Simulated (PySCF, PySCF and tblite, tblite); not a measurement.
# C10H16: conformers and averaged spectra, part 2 of 2

PySCF and tblite. Atoms count from 0. The steps go on from the part before.

### 6 Averages: properties at PBE0/pcSseg-1

What the job is given:

```
{"job": {"study": "conf", "smiles": "CC(C)C1=C[C@H]2CC[C@@H]1C2", "search": {"seed": 9614, "n_embed": 60, "ff_keep": 14, "window": 3.0, "nmax": 7, "temps": [180, 230, 298.15, 330, 400], "t_ref": 298.15, "order": 0.0005}, "level": {"nmr": {"xc": "PBE0", "basis": "pcSseg-1"}}, "kind": "conf"}, "charge": 0, "multiplicity": 1}
C      2.418688     0.138062     1.304814
C      1.713507     0.302018    -0.039201
C      2.431640    -0.514472    -1.119888
C      0.275722    -0.104717     0.022931
C     -0.385080    -0.832432     0.919090
C     -1.835808    -0.862668     0.511342
C     -2.373596     0.564048     0.770095
C     -1.611804     1.407679    -0.268728
C     -0.744529     0.355780    -0.998147
C     -1.695361    -0.843248    -1.013565
H      1.892533     0.687843     2.081584
H      2.455643    -0.911285     1.586795
H      3.438140     0.513030     1.244015
H      1.750250     1.360044    -0.330002
H      1.944713    -0.391681    -2.084378
H      3.467316    -0.194606    -1.211658
H      2.416224    -1.570610    -0.859486
H     -0.015098    -1.273526     1.825926
H     -2.438973    -1.654444     0.950036
H     -2.176374     0.884438     1.792318
H     -3.449753     0.601209     0.601370
H     -0.995651     2.178651     0.192813
H     -2.294724     1.888857    -0.968769
H     -0.346184     0.693004    -1.952499
H     -1.231141    -1.746637    -1.407021
H     -2.631345    -0.651722    -1.536513
```

The log of the run:

```text
conformer  sym    E(xTB)   E(DFT)   G(298.15 K)  weight  dipole/D
    1     C1      0.000    0.091    0.000   0.5615    0.305
    2     C1      0.155    0.000    0.146   0.4385    0.289

mean shielding (ppm) by class
class atoms           180 K      230 K   298.15 K      330 K      400 K
  0 C  0            163.597    163.597    163.597    163.597    163.596
  1 C  1            153.396    153.397    153.397    153.396    153.394
  2 C  2            163.196    163.195    163.196    163.196    163.198
  3 C  3             20.679     20.678     20.678     20.679     20.679
  4 C  4             54.287     54.287     54.287     54.287     54.286
  5 C  5            141.494    141.494    141.494    141.494    141.494
  6 C  6             157.58     157.58     157.58     157.58     157.58
  7 C  7            159.487    159.487    159.487    159.487    159.487
  8 C  8            137.976    137.977    137.977    137.976    137.976
  9 C  9            134.475    134.475    134.475    134.475    134.474
 10 H  10,11,12      30.656     30.656     30.656     30.656     30.656
 11 H  13            29.397     29.397     29.397     29.397     29.396
 12 H  14,15,16      30.612     30.612     30.612     30.612     30.612
 13 H  17            25.858     25.859     25.858     25.858     25.858
 14 H  18            29.025     29.025     29.025     29.025     29.025
 15 H  19            30.584     30.584     30.584     30.584     30.584
 16 H  20             29.94      29.94      29.94      29.94      29.94
 17 H  21            30.656     30.656     30.656     30.656     30.656
 18 H  22            29.998     29.998     29.998     29.998     29.998
 19 H  23            29.104     29.104     29.104     29.104     29.104
 20 H  24             30.29      30.29      30.29      30.29      30.29
 21 H  25            30.658     30.658     30.658     30.658     30.658
```

Run time: 1.8 min. Hardware: 1 thread of AMD EPYC 7B13, shared host. This counts the runs that the step sums up.

The search (ETKDG and KDG, MMFF94s, GFN2-xTB) embedded 60 structures, kept 2 distinct ones after the force field and 2 after xTB; 2 were carried on (window 3.0 kcal/mol at the search's own energies). Energies: PBE0/pcSseg-1 with D3(BJ).

The conformers at 298 K:

```
no.  group  mirror pair  ΔE xTB  ΔE DFT    ΔG  weight (%)  μ (D)  C0–C1–C3–C8 (°)     A, B, C (GHz)
  1     C1           no    0.00    0.09  0.00        56.1   0.30              160  2.58, 0.96, 0.91
  2     C1           no    0.15    0.00  0.15        43.9   0.29               64  2.51, 1.02, 0.91
```

Energies in kcal/mol. ΔG holds xTB vibrations and rotation, symmetry numbers and mirror pairs.

Weights (%) by temperature:

```
no.  180 K  230 K  298 K  330 K  400 K
  1   56.1   56.2   56.1   56.1   56.1
  2   43.9   43.8   43.9   43.9   43.9
```

How the weights hang on the way they are made:

```
                      scheme    1   2  mean μ (D)
             DFT free energy   56  44        0.30
DFT energy, symmetry counted   46  54        0.30
            DFT energy alone   46  54        0.30
xTB energy, symmetry counted   57  43        0.30
             xTB free energy   66  34        0.30
       lowest conformer only  100   0        0.30
               equal weights   50  50        0.30
```

Shifts against references run at the same level (13C TMS 186.9, 1H TMS 31.72 ppm of shielding), by class of atoms, at 298 K:

```
        atoms                       environment  no. 1  no. 2  average
           C3   fully substituted alkene carbon  166.7  165.6    166.2
           C4                         alkene CH  132.1  133.4    132.6
           C9                 sp3 CH2 in a ring   52.0   53.1     52.5
           C8                    allylic sp3 CH   48.4   49.7     48.9
           C5                    allylic sp3 CH   45.3   45.6     45.4
           C1                    allylic sp3 CH   32.3   35.1     33.5
           C6                 sp3 CH2 in a ring   29.4   29.3     29.3
           C7                 sp3 CH2 in a ring   27.2   27.7     27.4
           C2                     methyl carbon   25.2   21.9     23.7
           C0                     methyl carbon   22.6   24.2     23.3
          H17          hydrogen on an alkene CH   5.84   5.88     5.86
          H18     hydrogen on an allylic sp3 CH   2.69   2.70     2.69
          H23     hydrogen on an allylic sp3 CH   2.62   2.61     2.61
          H13     hydrogen on an allylic sp3 CH   2.21   2.46     2.32
          H20  hydrogen on an sp3 CH2 in a ring   1.78   1.77     1.78
          H22  hydrogen on an sp3 CH2 in a ring   1.71   1.72     1.72
          H24  hydrogen on an sp3 CH2 in a ring   1.39   1.47     1.43
          H19  hydrogen on an sp3 CH2 in a ring   1.14   1.12     1.13
H14, H15, H16       hydrogen on a methyl carbon   1.11   1.10     1.11
H10, H11, H12       hydrogen on a methyl carbon   1.09   1.03     1.06
          H21  hydrogen on an sp3 CH2 in a ring   1.04   1.09     1.06
          H25  hydrogen on an sp3 CH2 in a ring   1.05   1.07     1.06
```

Effective distances for nuclear Overhauser effects, ⟨r⁻⁶⟩^(−1/6) over all pairs of two classes (Å): H19···H20 1.77; H21···H22 1.77; H24···H25 1.78; H20···H22 2.34; H19···H21 2.37; H22···H23 2.49; H18···H20 2.50; H10···H13 2.59.

### 7 Results

The summary covers parts 1 to 2.

| quantity | value |
| --- | --- |
| conformers | 2; the first in weight is no. 1 (C1), 56 % at 298 K |
| root-mean-square dipole | 0.30 D |
| averaged 13C shifts (PBE0/pcSseg-1) | 166.2, 132.6, 52.5, 48.9, 45.4, 33.5, 29.3, 27.4, 23.7, 23.3 ppm |
| averaged 1H shifts (PBE0/pcSseg-1) | 5.86, 2.69, 2.61, 2.32, 1.78, 1.72, 1.43, 1.13, 1.11, 1.06, 1.06, 1.06 ppm |

In words: At 298 K conformer 1 holds 56 % of the ensemble (56 % at 180 K, 56 % at 400 K). It is not the lowest in DFT energy (no. 2 is): thermal terms favour it. Among conformers over 5 %, C2 differs by 3.3 ppm, while the average moves by 0.0 ppm from 180 to 400 K.
